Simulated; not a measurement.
**ClF4HW: molecular dynamics**

Aim: follow the molecule's vibrations and see whether its bonds hold. The start is relaxed first. Runs: 100 steps of 0.5 fs under a Nosé-Hoover thermostat at 3000 K; 100 steps of 0.25 fs under a Langevin thermostat at 100 K; 40 steps of 4 fs under a Nosé-Hoover thermostat at 1000 K.

Method: RKS BLYP-D4/def2-SVP.

1 further run of the same task is left out (it didn't finish).

### Step 1. The starting structure

Bond lengths: W1–F2 1.850 Å, W1–F3 1.850 Å, W1–F4 1.850 Å, W1–F5 1.850 Å, W1–Cl6 2.390 Å, W1–H7 1.720 Å. Angles (14 of 15 angles, heavy atoms first): F2–W1–F3 90.0°, F2–W1–F4 90.0°, F2–W1–F5 90.0°, F2–W1–Cl6 90.0°, F3–W1–F4 90.0°, F3–W1–F5 180.0°, F3–W1–Cl6 90.0°, F4–W1–F5 90.0°, F4–W1–Cl6 180.0°, F5–W1–Cl6 90.0°, F2–W1–H7 180.0°, F3–W1–H7 90.0°, F4–W1–H7 90.0°, F5–W1–H7 90.0°.

As a file:

```xyz
7

W     0.0000    0.0000    0.0000
F     0.0000    0.0000    1.8500
F     1.8500    0.0000    0.0000
F     0.0000    1.8500    0.0000
F    -1.8500    0.0000    0.0000
Cl    0.0000   -2.3900    0.0000
H     0.0000    0.0000   -1.7200
```

### Step 2. Relaxing the start

File input.yaml:

```yaml
crystal:
  periodic: [false, false, false]
  atoms:
    - { symbol: W, position_ang: [0.0, 0.0, 0.0] }
    - { symbol: F, position_ang: [0.0, 0.0, 1.85] }
    - { symbol: F, position_ang: [1.85, 0.0, 0.0] }
    - { symbol: F, position_ang: [0.0, 1.85, 0.0] }
    - { symbol: F, position_ang: [-1.85, 0.0, 0.0] }
    - { symbol: Cl, position_ang: [0.0, -2.39, 0.0] }
    - { symbol: H, position_ang: [0.0, 0.0, -1.72] }
basis:
  gaussian: { orbitals: def2-SVP }
hamiltonian:
  xc: blyp
  dispersion: d4
relax:
  f_tol: 0.02
  max_steps: 40
output:
  orbitals: {}
```

The run is started by

```sh
> dft run input.yaml --threads 2 --pin off --max-ram 3072MiB --backend cpu --events-out ev --progress --plain --runs-dir out
```

Output, cut to the lines that bear on the results:

```text
Warning: RAYON_NUM_THREADS=2 ignored (pool sized by the plan → 2); use --threads N
[...]
Functional definition: BLYP
[...]
1152 factors; their error is unknown
[...]
mean field -25223.83591530 eV, -926.9588725574 hartree, gradient 6.1e-5 eV, S^2 0.000000; 0 other end points of the search recorded, 0 dependent functions left out
[...]
reference -25223.83632668 eV, -926.9588876752 hartree; 34, 34 occupied and 77, 77 virtual orbitals, 1152 factors
relax step   1: F+E_penalty+E_count = -25224.22614036 eV  Δ(F+E_penalty+E_count) = +0.000e0 eV  max|allowed force component| = 2.516e0 eV/Å  Δτ_max = 0.0000 Å  (35 SCF iters, accepted)
[...]
relax step   3: F+E_penalty+E_count = -25224.52950509 eV  Δ(F+E_penalty+E_count) = -2.561e-2 eV  max|allowed force component| = 4.043e-1 eV/Å  Δτ_max = 0.1465 Å  (40 SCF iters, accepted)
[...]
relax step   5: F+E_penalty+E_count = -25224.58982642 eV  Δ(F+E_penalty+E_count) = -1.417e-2 eV  max|allowed force component| = 1.471e0 eV/Å  Δτ_max = 0.1967 Å  (40 SCF iters, accepted)
[...]
relax step   7: F+E_penalty+E_count = -25224.62848523 eV  Δ(F+E_penalty+E_count) = -1.622e-2 eV  max|allowed force component| = 3.191e-1 eV/Å  Δτ_max = 0.1209 Å  (38 SCF iters, accepted)
[...]
relax step   9: F+E_penalty+E_count = -25224.63273230 eV  Δ(F+E_penalty+E_count) = -4.247e-3 eV  max|allowed force component| = 1.114e-1 eV/Å  Δτ_max = 0.0236 Å  (35 SCF iters, accepted)
[...]
relax step  10: F+E_penalty+E_count = -25224.63333023 eV  Δ(F+E_penalty+E_count) = -5.979e-4 eV  max|allowed force component| = 7.208e-3 eV/Å  Δτ_max = 0.0122 Å  (35 SCF iters, accepted)
1152 factors; their error is unknown
[...]
mean field -25224.24956812 eV, -926.9740740178 hartree, gradient 1.5e-5 eV, S^2 0.000000; 1 other end points of the search recorded, 0 dependent functions left out
[...]
reference -25224.24997922 eV, -926.9740891257 hartree; 34, 34 occupied and 77, 77 virtual orbitals, 1152 factors
Total energy: -25224.63374134 eV, -926.9881921234 hartree
Atom 0 at    -0.000000    -0.111929     0.114686 Å, force    -0.000000     0.002866     0.004708 eV/Å
Atom 1 at     0.000000     0.398446     1.954526 Å, force     0.000000    -0.001555    -0.004129 eV/Å
Atom 2 at     1.863247    -0.187155     0.077596 Å, force     0.001555     0.000388    -0.002509 eV/Å
Atom 3 at    -0.000000     1.765652    -0.133315 Å, force     0.000000    -0.002575     0.004501 eV/Å
Atom 4 at    -1.863247    -0.187155     0.077596 Å, force    -0.001555     0.000388    -0.002509 eV/Å
Atom 5 at     0.000000    -2.354965    -0.362770 Å, force    -0.000000     0.007208     0.000355 eV/Å
Atom 6 at     0.000000     0.137107    -1.598318 Å, force     0.000000    -0.006721    -0.000415 eV/Å
Dipole moment:     0.000000    -0.336953    -0.049341 e Å
```

Run time: 25 s. Hardware: 2 threads of Arm Neoverse V2, shared host; peak memory 0.16 GiB.

Relaxation path:

| step | energy from step 1 (eV) | largest force component (eV/Å) |
| --- | --- | --- |
| 1 | 0.0000 | 2.5163 |
| 2 | -0.2778 | 0.8628 |
| 3 | -0.3034 | 0.4043 |
| 4 | -0.3495 | 0.3530 |
| 5 | -0.3637 | 1.4714 |
| 6 | -0.3861 | 0.5998 |
| 7 | -0.4023 | 0.3191 |
| 8x | -0.4010 | 0.3201 |
| 9 | -0.4066 | 0.1114 |
| 10 | -0.4072 | 0.0072 |

Step 1 is the start. 1 step was tried and not accepted (marked x).

After: Bond lengths: W1–F2 1.909 Å, W1–F3 1.865 Å, W1–F4 1.894 Å, W1–F5 1.865 Å, W1–Cl6 2.293 Å, W1–H7 1.731 Å. Angles (14 of 15 angles, heavy atoms first): F2–W1–F3 91.7°, F2–W1–F4 82.0°, F2–W1–F5 91.7°, F2–W1–Cl6 117.5°, F3–W1–F4 92.1°, F3–W1–F5 174.8°, F3–W1–Cl6 87.5°, F4–W1–F5 92.1°, F4–W1–Cl6 160.5°, F5–W1–Cl6 87.5°, F2–W1–H7 156.2°, F3–W1–H7 89.2°, F4–W1–H7 74.2°, F5–W1–H7 89.2°.

### Step 3. Run 1

100 steps of 0.5 fs under a Nosé-Hoover thermostat at 3000 K, from the relaxed start.

File input.yaml:

```yaml
crystal:
  periodic: [false, false, false]
  atoms:
    - { symbol: W, position_ang: [0.0, -0.111929, 0.114686] }
    - { symbol: F, position_ang: [0.0, 0.398446, 1.954526] }
    - { symbol: F, position_ang: [1.863247, -0.187155, 0.077596] }
    - { symbol: F, position_ang: [0.0, 1.765652, -0.133315] }
    - { symbol: F, position_ang: [-1.863247, -0.187155, 0.077596] }
    - { symbol: Cl, position_ang: [0.0, -2.354965, -0.36277] }
    - { symbol: H, position_ang: [0.0, 0.137107, -1.598318] }
basis:
  gaussian: { orbitals: def2-SVP }
hamiltonian:
  xc: blyp
  dispersion: d4
md:
  timestep: 0.5
  n_steps: 100
  ensemble: nvt_nose_hoover
  temperature: 3000.0
  initial_velocities: maxwell_boltzmann
  seed: 909966
  nose_hoover: { tau: 20.0, chain_length: 5 }
```

The run is started by

```sh
> dft run input.yaml --threads 2 --pin off --max-ram 3072MiB --backend cpu --events-out ev --progress --plain --runs-dir out
```

Output, cut to the lines that bear on the results:

```text
Warning: RAYON_NUM_THREADS=2 ignored (pool sized by the plan → 2); use --threads N
[...]
[... 1 set-up line as earlier in the session ...]
[...]
1152 factors; their error is unknown
[...]
mean field -25224.24956359 eV, -926.9740738514 hartree, gradient 3.1e-5 eV, S^2 0.000000; 0 other end points of the search recorded, 0 dependent functions left out
[...]
reference -25224.24997456 eV, -926.9740889544 hartree; 34, 34 occupied and 77, 77 virtual orbitals, 1152 factors
md step     0: t =     0.00 fs  T =  3000.0 K  F+E_penalty+E_count = -25224.63332568 eV  E_kin = 1.938900 eV  conserved = -25222.69442570 eV  (36 SCF iters)
[...]
md step    12: t =     6.00 fs  T =  1754.8 K  F+E_penalty+E_count = -25223.80991896 eV  E_kin = 1.134116 eV  conserved = -25222.69069440 eV  (36 SCF iters, 23 dispersion substeps)
[...]
md step    24: t =    12.00 fs  T =  2217.2 K  F+E_penalty+E_count = -25224.01429438 eV  E_kin = 1.432968 eV  conserved = -25222.69417384 eV  (35 SCF iters, 23 dispersion substeps)
[...]
md step    36: t =    18.00 fs  T =  2094.1 K  F+E_penalty+E_count = -25223.75376627 eV  E_kin = 1.353403 eV  conserved = -25222.69498026 eV  (35 SCF iters, 21 dispersion substeps)
[...]
md step    48: t =    24.00 fs  T =  1718.3 K  F+E_penalty+E_count = -25223.15456521 eV  E_kin = 1.110510 eV  conserved = -25222.68965797 eV  (36 SCF iters, 21 dispersion substeps)
md step    49: t =    24.50 fs  T =  1744.6 K  F+E_penalty+E_count = -25223.14061743 eV  E_kin = 1.127519 eV  conserved = -25222.68966307 eV  (37 SCF iters, 21 dispersion substeps)
md step    50: t =    25.00 fs  T =  1795.1 K  F+E_penalty+E_count = -25223.14096670 eV  E_kin = 1.160154 eV  conserved = -25222.68968536 eV  (37 SCF iters, 21 dispersion substeps)
```

### Step 4. The log goes on: dynamics from the start

Output, continued, cut to the lines that bear on the results:

```text
md step    51: t =    25.50 fs  T =  1870.1 K  F+E_penalty+E_count = -25223.15546762 eV  E_kin = 1.208650 eV  conserved = -25222.68972382 eV  (37 SCF iters, 21 dispersion substeps)
[...]
md step    63: t =    31.50 fs  T =  3289.1 K  F+E_penalty+E_count = -25223.49717167 eV  E_kin = 2.125772 eV  conserved = -25222.69612390 eV  (33 SCF iters, 23 dispersion substeps)
[...]
md step    75: t =    37.50 fs  T =  2430.8 K  F+E_penalty+E_count = -25222.60987001 eV  E_kin = 1.571000 eV  conserved = -25222.69226153 eV  (33 SCF iters, 23 dispersion substeps)
[...]
md step    87: t =    43.50 fs  T =  1561.6 K  F+E_penalty+E_count = -25221.89243664 eV  E_kin = 1.009243 eV  conserved = -25222.68770867 eV  (36 SCF iters, 23 dispersion substeps)
[...]
md step    99: t =    49.50 fs  T =  4242.5 K  F+E_penalty+E_count = -25223.43575443 eV  E_kin = 2.741909 eV  conserved = -25222.69077517 eV  (35 SCF iters, 25 dispersion substeps)
[...]
md step   100: t =    50.00 fs  T =  4455.5 K  F+E_penalty+E_count = -25223.55668520 eV  E_kin = 2.879620 eV  conserved = -25222.69213084 eV  (34 SCF iters, 25 dispersion substeps)
Total energy: -25223.55709580 eV, -926.9486261296 hartree
Atom 0 at    -0.014924    -0.052502     0.002671 Å, force     1.875201    -0.278139     1.869634 eV/Å
Atom 1 at     0.293648    -0.194619     1.893164 Å, force    -1.040997     0.940991     0.020764 eV/Å
Atom 2 at     1.865650    -0.319696     0.313911 Å, force    -0.279204     0.885793    -1.642797 eV/Å
Atom 3 at    -0.312644     1.840454     0.154972 Å, force     0.872970    -0.977754    -0.013932 eV/Å
Atom 4 at    -1.867476     0.032693     0.092036 Å, force    -0.486238    -0.986620    -0.455586 eV/Å
Atom 5 at     0.074798    -2.443061    -0.035893 Å, force    -0.858465     1.086017    -0.809304 eV/Å
Atom 6 at     0.483778     0.519527    -1.667835 Å, force    -0.083268    -0.670287     1.031222 eV/Å
Dipole moment:    -0.175221    -0.132584    -0.273043 e Å
```

It took 3.6 min on 2 threads of Arm Neoverse V2, shared host; peak memory 0.15 GiB.

### Step 5. What the atoms did

The trajectory, every 6 steps (energies from step 0):

```
time (fs)  T (K)  potential energy change (meV/atom)  conserved energy change (meV/atom)
      0.0   3000                                 0.0                                0.00
      3.0   2367                                59.2                                0.45
      6.0   1755                               117.6                                0.53
      9.0   1795                               118.6                                0.50
     12.0   2217                                88.4                                0.04
     15.0   1301                               185.5                                0.92
     18.0   2094                               125.7                               -0.08
     21.0   1989                               161.0                                0.56
     24.0   1718                               211.3                                0.68
     27.0   2235                               193.9                                0.63
     30.0   3296                               139.1                                0.19
     33.0   2334                               268.6                                0.71
     36.0   2325                               288.6                                0.00
     39.0   1980                               338.9                                0.82
     42.0   1408                               401.6                                1.00
     45.0   1987                               357.3                                0.93
     48.0   3434                               237.8                                0.81
     50.0   4456                               153.8                                0.33
```

time (fs), T (K) and a bar:
```
      0.0       3000 ################
      2.0       2650 #############
      4.5       1995 #######
      6.5       1712 ####
      8.5       1739 ####
     11.0       2128 ########
     13.0       2088 #######
     15.0       1301 
     17.5       1918 ######
     19.5       2219 #########
     21.5       1903 ######
     24.0       1718 ####
     26.0       1969 ######
     28.5       2768 ##############
     30.5       3389 ####################
     32.5       2721 ##############
     35.0       1906 ######
     37.0       2487 ###########
     39.0       1980 ######
     41.5       1425 #
     43.5       1562 ##
     45.5       2180 ########
     48.0       3434 ####################
     50.0       4456 ##############################
```

### Step 6. Frames from the trajectory

Extended XYZ, with forces in eV/Å:

```xyz
7
time_fs=6.0 T=1755 dE=0.8234
W    -0.014   -0.096    0.092    2.585   -0.999   -0.364
F     0.050    0.369    2.005    0.074   -0.583   -1.601
F     1.939   -0.203    0.132   -2.228    0.119    0.045
F    -0.027    1.749   -0.077   -0.105    0.745   -0.279
F    -1.877   -0.147    0.103    0.261   -0.094   -0.210
Cl    0.019   -2.429   -0.336   -0.146    1.260    0.132
H     0.276    0.212   -1.962   -0.441   -0.448    2.278
7
time_fs=12.5 T=2187 dE=0.6519
W    -0.024   -0.080    0.067    2.948   -2.894    3.450
F     0.108    0.324    2.029    0.136   -0.621   -1.890
F     1.978   -0.219    0.192   -2.880    0.208   -0.119
F    -0.059    1.746   -0.021   -0.134    1.360   -0.640
F    -1.887   -0.106    0.127    0.221   -0.216   -0.397
Cl    0.038   -2.498   -0.305   -0.288    1.963    0.145
H     0.418    0.140   -1.546   -0.002    0.200   -0.548
7
time_fs=19.0 T=2239 dE=0.8430
W    -0.029   -0.070    0.049    3.647   -2.399    3.157
F     0.172    0.263    2.013   -0.117   -0.637   -2.047
F     1.957   -0.231    0.255   -2.472    0.171   -0.161
F    -0.096    1.771    0.026   -0.104    0.783   -0.711
F    -1.893   -0.066    0.143    0.114   -0.337   -0.520
Cl    0.055   -2.548   -0.270   -0.414    2.345    0.085
H     0.685    0.170   -1.525   -0.654    0.073    0.198
7
time_fs=25.0 T=1795 dE=1.4924
W    -0.027   -0.064    0.039    3.787   -1.003    1.021
F     0.237    0.186    1.957   -0.722   -0.340   -1.391
F     1.886   -0.240    0.315   -1.307    0.075   -0.622
F    -0.137    1.813    0.059    0.033   -0.370   -0.604
F    -1.897   -0.030    0.150    0.246   -0.470   -0.474
Cl    0.068   -2.575   -0.232   -0.508    2.508   -0.012
H     0.891    0.294   -1.848   -1.530   -0.400    2.082
7
time_fs=31.0 T=3395 dE=1.0171
W    -0.018   -0.060    0.029   -0.944   -0.898    1.648
F     0.299    0.090    1.865   -1.335    0.413    1.451
F     1.779   -0.249    0.374    2.205   -0.210   -1.562
F    -0.184    1.857    0.087    0.280   -1.223   -0.512
F    -1.897    0.002    0.148    0.264   -0.615   -0.448
Cl    0.079   -2.580   -0.188   -0.576    2.405   -0.183
H     0.601    0.305   -1.512    0.106    0.128   -0.393
7
time_fs=37.5 T=2431 dE=2.0235
W    -0.010   -0.058    0.022   -4.468    0.109   -1.985
F     0.347   -0.021    1.787   -2.672    1.159    5.273
F     1.696   -0.266    0.412    6.605   -0.523   -2.995
F    -0.237    1.885    0.111    0.542   -1.660   -0.098
F    -1.890    0.028    0.136    0.279   -0.808   -0.256
Cl    0.085   -2.558   -0.135   -0.659    2.112   -0.413
H     0.400    0.501   -1.616    0.374   -0.388    0.474
7
time_fs=44.0 T=1676 dE=2.6779
W    -0.011   -0.056    0.014   -1.409    1.122   -1.980
F     0.344   -0.118    1.807   -2.473    0.930    3.377
F     1.740   -0.294    0.389    4.306    0.124   -2.765
F    -0.282    1.879    0.133    0.784   -1.753   -0.029
F    -1.878    0.040    0.117   -0.057   -0.931   -0.312
Cl    0.084   -2.509   -0.082   -0.794    1.710   -0.629
H     0.502    0.726   -2.059   -0.358   -1.202    2.338
7
time_fs=50.0 T=4456 dE=1.0766
W    -0.015   -0.052    0.003    1.875   -0.278    1.870
F     0.294   -0.195    1.893   -1.041    0.941    0.021
F     1.866   -0.320    0.314   -0.279    0.886   -1.643
F    -0.313    1.841    0.155    0.873   -0.978   -0.014
F    -1.867    0.033    0.092   -0.486   -0.987   -0.456
Cl    0.075   -2.443   -0.036   -0.859    1.086   -0.809
H     0.484    0.519   -1.668   -0.083   -0.670    1.031
```

On run 1: Against a set 3000 K the second half averages 2420 K with a spread of 758 K. The conserved energy strays from its start by at most 1.53 meV/atom, 0.7 % of the mean kinetic energy, so a step of 0.5 fs is short enough over this time. No bond forms or breaks.

### Step 7. Run 2

100 steps of 0.25 fs under a Langevin thermostat at 100 K, starting from the last frame of an earlier run, with new velocities.

File input.yaml:

```yaml
crystal:
  periodic: [false, false, false]
  atoms:
    - { symbol: W, position_ang: [-0.014924, -0.052502, 0.002671] }
    - { symbol: F, position_ang: [0.293648, -0.194619, 1.893164] }
    - { symbol: F, position_ang: [1.86565, -0.319696, 0.313911] }
    - { symbol: F, position_ang: [-0.312644, 1.840454, 0.154972] }
    - { symbol: F, position_ang: [-1.867476, 0.032693, 0.092036] }
    - { symbol: Cl, position_ang: [0.074798, -2.443061, -0.035893] }
    - { symbol: H, position_ang: [0.483778, 0.519527, -1.667835] }
basis:
  gaussian: { orbitals: def2-SVP }
hamiltonian:
  xc: blyp
  dispersion: d4
md:
  timestep: 0.25
  n_steps: 100
  ensemble: nvt_langevin
  temperature: 100.0
  initial_velocities: maxwell_boltzmann
  seed: 338897
  friction: 0.001
```

The run is started by

```sh
> dft run input.yaml --threads 2 --pin off --max-ram 3072MiB --backend cpu --events-out ev --progress --plain --runs-dir out
```

Output, cut to the lines that bear on the results:

```text
Warning: RAYON_NUM_THREADS=2 ignored (pool sized by the plan → 2); use --threads N
[...]
[... 1 set-up line as earlier in the session ...]
[...]
1152 factors; their error is unknown
[...]
mean field -25223.17526141 eV, -926.9345939744 hartree, gradient 4.0e-5 eV, S^2 0.000000; 0 other end points of the search recorded, 0 dependent functions left out
[...]
reference -25223.17567325 eV, -926.9346091094 hartree; 34, 34 occupied and 77, 77 virtual orbitals, 1152 factors
md step     0: t =     0.00 fs  T =    85.7 K  F+E_penalty+E_count = -25223.55667937 eV  E_kin = 0.077556 eV  (34 SCF iters)
[...]
md step    12: t =     3.00 fs  T =   173.2 K  F+E_penalty+E_count = -25223.63779391 eV  E_kin = 0.156732 eV  (35 SCF iters, 5 dispersion substeps)
[...]
md step    24: t =     6.00 fs  T =   276.5 K  F+E_penalty+E_count = -25223.73808636 eV  E_kin = 0.250151 eV  (35 SCF iters, 5 dispersion substeps)
[...]
md step    36: t =     9.00 fs  T =   354.8 K  F+E_penalty+E_count = -25223.81442908 eV  E_kin = 0.321038 eV  (34 SCF iters, 5 dispersion substeps)
[...]
md step    48: t =    12.00 fs  T =   523.6 K  F+E_penalty+E_count = -25223.95864315 eV  E_kin = 0.473766 eV  (35 SCF iters, 7 dispersion substeps)
md step    49: t =    12.25 fs  T =   536.3 K  F+E_penalty+E_count = -25223.96757784 eV  E_kin = 0.485230 eV  (35 SCF iters, 7 dispersion substeps)
md step    50: t =    12.50 fs  T =   547.0 K  F+E_penalty+E_count = -25223.97554052 eV  E_kin = 0.494943 eV  (35 SCF iters, 7 dispersion substeps)
```

### Step 8. The output, continued: dynamics from the last frame of an earlier run

The log, continued, cut to the lines that bear on the results:

```text
md step    51: t =    12.75 fs  T =   553.7 K  F+E_penalty+E_count = -25223.98253592 eV  E_kin = 0.500988 eV  (34 SCF iters, 7 dispersion substeps)
[...]
md step    63: t =    15.75 fs  T =   602.1 K  F+E_penalty+E_count = -25224.02254928 eV  E_kin = 0.544803 eV  (36 SCF iters, 7 dispersion substeps)
[...]
md step    75: t =    18.75 fs  T =   691.3 K  F+E_penalty+E_count = -25224.10370959 eV  E_kin = 0.625513 eV  (36 SCF iters, 7 dispersion substeps)
[...]
md step    87: t =    21.75 fs  T =   819.7 K  F+E_penalty+E_count = -25224.21912294 eV  E_kin = 0.741685 eV  (36 SCF iters, 7 dispersion substeps)
[...]
md step    99: t =    24.75 fs  T =   829.5 K  F+E_penalty+E_count = -25224.24349566 eV  E_kin = 0.750534 eV  (35 SCF iters, 7 dispersion substeps)
[...]
md step   100: t =    25.00 fs  T =   829.7 K  F+E_penalty+E_count = -25224.24688403 eV  E_kin = 0.750733 eV  (35 SCF iters, 7 dispersion substeps)
Total energy: -25224.24729454 eV, -926.9739904656 hartree
Atom 0 at    -0.004011    -0.061929     0.041803 Å, force    -1.411009    -1.804035     2.146753 eV/Å
Atom 1 at     0.188132    -0.098420     1.933457 Å, force     0.298348     0.060471     0.428071 eV/Å
Atom 2 at     1.860087    -0.173879     0.141209 Å, force     0.582679     0.611462     0.044018 eV/Å
Atom 3 at    -0.220269     1.762146    -0.005902 Å, force     0.135779     1.064808    -0.534425 eV/Å
Atom 4 at    -1.897821    -0.163578     0.046905 Å, force     0.588755    -0.011598    -0.398974 eV/Å
Atom 5 at     0.041238    -2.366624    -0.072031 Å, force    -0.419724    -0.146381    -0.231782 eV/Å
Atom 6 at     0.486030    -0.204656    -1.530247 Å, force     0.225171     0.225274    -1.453661 eV/Å
Dipole moment:    -0.071297     0.021326    -0.188120 e Å
```

It took 3.6 min on 2 threads of Arm Neoverse V2, shared host; peak memory 0.15 GiB.

(Continued in part 2 of 2.)
